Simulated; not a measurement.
# Cu11Se8: the cost of one run

Program: an electronic-structure code. Level of theory: DFT r2SCAN, plane waves, PAW, scalar-relativistic, no spin polarisation. These are calculated values, not measurements.

## (1) The system as given

The cell holds 19 atoms (Cu11Se8): a = 6.660 Å, b = 6.660 Å, c = 8.204 Å, α = 90.00°, β = 90.00°, γ = 90.00°.

Its coordinates follow in the input file.

## (2) Run 1

100 steps of 4.5 fs under a Nosé-Hoover thermostat at 1500 K.

Input file input.yaml:

```yaml
accuracy: low
crystal:
  lattice:
    - [6.66, 0.0, 0.0]
    - [0.0, 6.66, 0.0]
    - [0.0, 0.0, 8.204]
  atoms:
    - { symbol: Cu, position: [0.0, 0.0, 0.0] }
    - { symbol: Cu, position: [0.5, 0.5, 0.0] }
    - { symbol: Cu, position: [0.353, 0.853, 0.125] }
    - { symbol: Cu, position: [0.853, 0.647, 0.375] }
    - { symbol: Cu, position: [0.147, 0.353, 0.375] }
    - { symbol: Se, position: [0.199, 0.699, 0.338] }
    - { symbol: Se, position: [0.699, 0.801, 0.162] }
    - { symbol: Se, position: [0.801, 0.301, 0.338] }
    - { symbol: Se, position: [0.301, 0.199, 0.162] }
    - { symbol: Cu, position: [0.0, 0.0, 0.5] }
    - { symbol: Cu, position: [0.5, 0.5, 0.5] }
    - { symbol: Cu, position: [0.353, 0.853, 0.625] }
    - { symbol: Cu, position: [0.853, 0.647, 0.875] }
    - { symbol: Cu, position: [0.647, 0.147, 0.625] }
    - { symbol: Cu, position: [0.147, 0.353, 0.875] }
    - { symbol: Se, position: [0.199, 0.699, 0.838] }
    - { symbol: Se, position: [0.699, 0.801, 0.662] }
    - { symbol: Se, position: [0.801, 0.301, 0.838] }
    - { symbol: Se, position: [0.301, 0.199, 0.662] }
basis:
  ecutwfc: 500.0
kpoints:
  mp_grid: { grid: [2, 2, 1] }
hamiltonian:
  xc: r2scan
scf:
  occupations: { method: fermi_dirac, width: 0.05 }
  lower_state_search: "off"
md:
  timestep: 4.5
  n_steps: 100
  ensemble: nvt_nose_hoover
  temperature: 1500.0
  initial_velocities: maxwell_boltzmann
  seed: 695601
  nose_hoover: { tau: 200.0, chain_length: 3 }
```

The run is started by

```sh
> dft run input.yaml --threads 4 --pin off --max-ram 10240MiB --backend cpu --events-out ev --progress --plain --runs-dir out
```

Q: Estimate wall time and peak memory on 4 threads of Arm Neoverse V1, shared host.

About 23 min, with a peak of 2.3 GiB.
